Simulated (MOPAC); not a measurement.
# BHSeF2 (SMILES FB(F)[SeH]): PM7

Aim: the vertical ionisation energy of BHSeF2 at PM7, from 2 runs. 

The results are computed with MOPAC 23.2.5.

## 1. The structure to begin with

BHSeF2: 5 atoms, total charge 0, spin state singlet. SMILES: `FB(F)[SeH]`. The shape was relaxed beforehand at PM7.

Bond lengths: F1–B2 1.316 Å, B2–F3 1.321 Å, B2–Se4 1.944 Å, Se4–H5 1.470 Å. Angles: F1–B2–F3 113.8°, F1–B2–Se4 122.1°, F3–B2–Se4 124.2°, B2–Se4–H5 96.5°.

## 2. The harmonic vibrations at PM7

Input file bf2hse.mop:

```
PM7 FORCE THERMO(298,398,100) AUX(PRECISION=6) T=10M THREADS=1
BF2HSe

F 0.940227 1 -1.493962 1 0.596989 1
B 0.116207 1 -0.529885 1 0.244354 1
F -1.140137 1 -0.752223 1 0.585880 1
Se 0.728168 1 1.060428 1 -0.692305 1
H -0.586668 1 1.709742 1 -0.793482 1
```

Run with:

```bash
$ mopac bf2hse.mop
```

bf2hse.out:

```text
MOPAC v23.2.5
PM7 CALCULATION RESULTS
[...]
           Empirical Formula: H F2 B Se  =     5 atoms
      MOLECULAR POINT GROUP   :   Cs
[...]
 DIPOLE           X         Y         Z       TOTAL
 POINT-CHG.     1.795    -2.378    -0.000     2.979
 HYBRID        -0.014     1.608     0.000     1.608
 SUM            1.782    -0.769    -0.000     1.941
          GRADIENT NORM =   0.04795
[...]
          ZERO POINT ENERGY      10.124 KCAL/MOL
[...]
 FREQUENCY           212.53         B 2 -- Se4         +43.0% (209.2%)      1.2%
[...]
 FREQUENCY           250.75         Se4 -- H 5         +98.7% ( 95.8%)      0.0%
[...]
 FREQUENCY           717.19         Se4 -- H 5         +96.5% ( 97.5%)      1.0%
[...]
 FREQUENCY          1115.74         B 2 -- F 3         +39.4% ( 84.0%)     64.6%
[...]
 FREQUENCY          1308.58         F 1 -- B 2         +37.8% ( 87.7%)     85.8%
[...]
 FREQUENCY          2299.28         Se4 -- H 5        +100.0% (100.0%)    100.0%
[...]
   TEMP. (K)   PARTITION FUNCTION   H.O.F.    ENTHALPY  HEAT CAPACITY ENTROPY
                                   KCAL/MOL   CAL/MOLE    CAL/K/MOL  CAL/K/MOL
 298.00  VIB.     0.4006D+01                  1346.1468     9.2253     7.2752
         ROT.     0.1158D+06                   888.2803     2.9808    26.1501
         INT.     0.4638D+06                  2234.4271    12.2061    33.4253
         TRA.     0.1413D+28                  1480.4672     4.9680    40.4696
         TOT.                     -174.829    3714.8942    17.1741    73.8949
 298.00  VIB.     0.4006D+01                  1346.1468     9.2253     7.2752
         ROT.     0.1158D+06                   888.2803     2.9808    26.1501
[...]
           FORCE CONSTANT IN CARTESIAN COORDINATES (Millidynes/A)
    ATOM   CHEMICAL       X               Y               Z
   NUMBER   SYMBOL  FORCE CONSTANT  FORCE CONSTANT  FORCE CONSTANT
      1       F        6.288299        0.536809        0.143757
      2       B        7.133799        6.001426        0.945580
      3       F        1.491260        5.265470        0.138977
      4      Se        3.162723        2.461548        0.105905
      5       H        2.618463        0.778431        0.035356
[...]
 * JOB ENDED NORMALLY *
[...]
```

It took 0.06 s on 1 thread of Arm Neoverse V1, shared host.

## 3. The doublet cation: a single-point energy at PM7

Input file run.mop:

```
PM7 CHARGE=1 1SCF UHF DISP DOUBLET AUX(PRECISION=6) T=10M THREADS=1
BF2HSe charge 1

F 0.940227 1 -1.493962 1 0.596989 1
B 0.116207 1 -0.529885 1 0.244354 1
F -1.140137 1 -0.752223 1 0.585880 1
Se 0.728168 1 1.060428 1 -0.692305 1
H -0.586668 1 1.709742 1 -0.793482 1
```

Run with:

```bash
$ mopac run.mop
```

run.out:

```text
MOPAC v23.2.5
PM7 CALCULATION RESULTS
[...]
           Empirical Formula: H F2 B Se  =     5 atoms
      MOLECULAR POINT GROUP   :   Cs
[...]
     SCF FIELD WAS ACHIEVED
[...]
                              SUM =         25.41320 KCAL/MOL = FINAL HEAT OF FORMATION
          TOTAL ENERGY            =      -1155.12161 EV
          ELECTRONIC ENERGY       =      -2283.43508 EV
          CORE-CORE REPULSION     =       1128.31346 EV
          COSMO AREA              =        100.91 SQUARE ANGSTROMS
          COSMO VOLUME            =         85.56 CUBIC ANGSTROMS
          IONIZATION POTENTIAL    =         14.275957 EV
          ALPHA SOMO LUMO (EV)    =        -14.276 -5.710
          BETA  SOMO LUMO (EV)    =        -15.366 -8.632
          NO. OF ALPHA ELECTRONS  =         12
          NO. OF BETA  ELECTRONS  =         11
          MOLECULAR WEIGHT        =        128.7747         POINT GROUP:  Cs
[...]
                             CARTESIAN COORDINATES
   1    F        0.940227000    -1.493962000     0.596989000
   2    B        0.116207000    -0.529885000     0.244354000
   3    F       -1.140137000    -0.752223000     0.585880000
   4   Se        0.728168000     1.060428000    -0.692305000
   5    H       -0.586668000     1.709742000    -0.793482000
           Empirical Formula: H F2 B Se  =     5 atoms
      MOLECULAR POINT GROUP   :   Cs
[...]
              NET ATOMIC CHARGES AND DIPOLE CONTRIBUTIONS
  ATOM NO.   TYPE          CHARGE      No. of ELECS.   s-Pop       p-Pop
    1          F          -0.267981        7.2680     1.94460     5.32338
    2          B           0.631536        2.3685     0.75424     1.61422
    3          F          -0.284601        7.2846     1.94528     5.33932
    4         Se           0.874735        5.1253     1.93783     3.18743
    5          H           0.046311        0.9537     0.95369
 DIPOLE           X         Y         Z       TOTAL
 POINT-CHG.     1.602     4.798    -2.781     5.772
 HYBRID        -1.192    -0.689     0.572     1.491
 SUM            0.410     4.109    -2.209     4.683
[...]
                    (S**2)  =    0.751363
[...]
 * JOB ENDED NORMALLY *
[...]
```

Run time: 0.02 s. Hardware: 1 thread of Arm Neoverse V1, shared host.

## 4. Summary of results

Level: PM7.

| quantity | value |
| --- | --- |
| run 2, PM7: heat of formation | -174.8 kcal/mol |
| run 2, PM7: lowest harmonic wavenumber | 213 cm⁻¹ |
| run 2, PM7: highest harmonic wavenumber | 2299 cm⁻¹ |
| run 2, PM7: zero-point energy | 42.4 kJ/mol |
| doublet cation: total energy | -42.44994 Eh |
| doublet cation: HOMO energy (over α and β) | -14.28 eV |
| doublet cation: LUMO energy (over α and β) | -8.63 eV |
| doublet cation: dispersion energy | -0.25 kJ/mol |
| doublet cation: heat of formation | 25.4 kcal/mol |
| doublet cation: ⟨S²⟩ | 0.751 |
| vertical ionisation energy (to the doublet cation) | 8.683 eV |

What this shows: Removing an electron at fixed nuclei costs 8.68 eV (838 kJ/mol). All 9 modes (run 2, PM7) are real, so the shape is a minimum at this level.
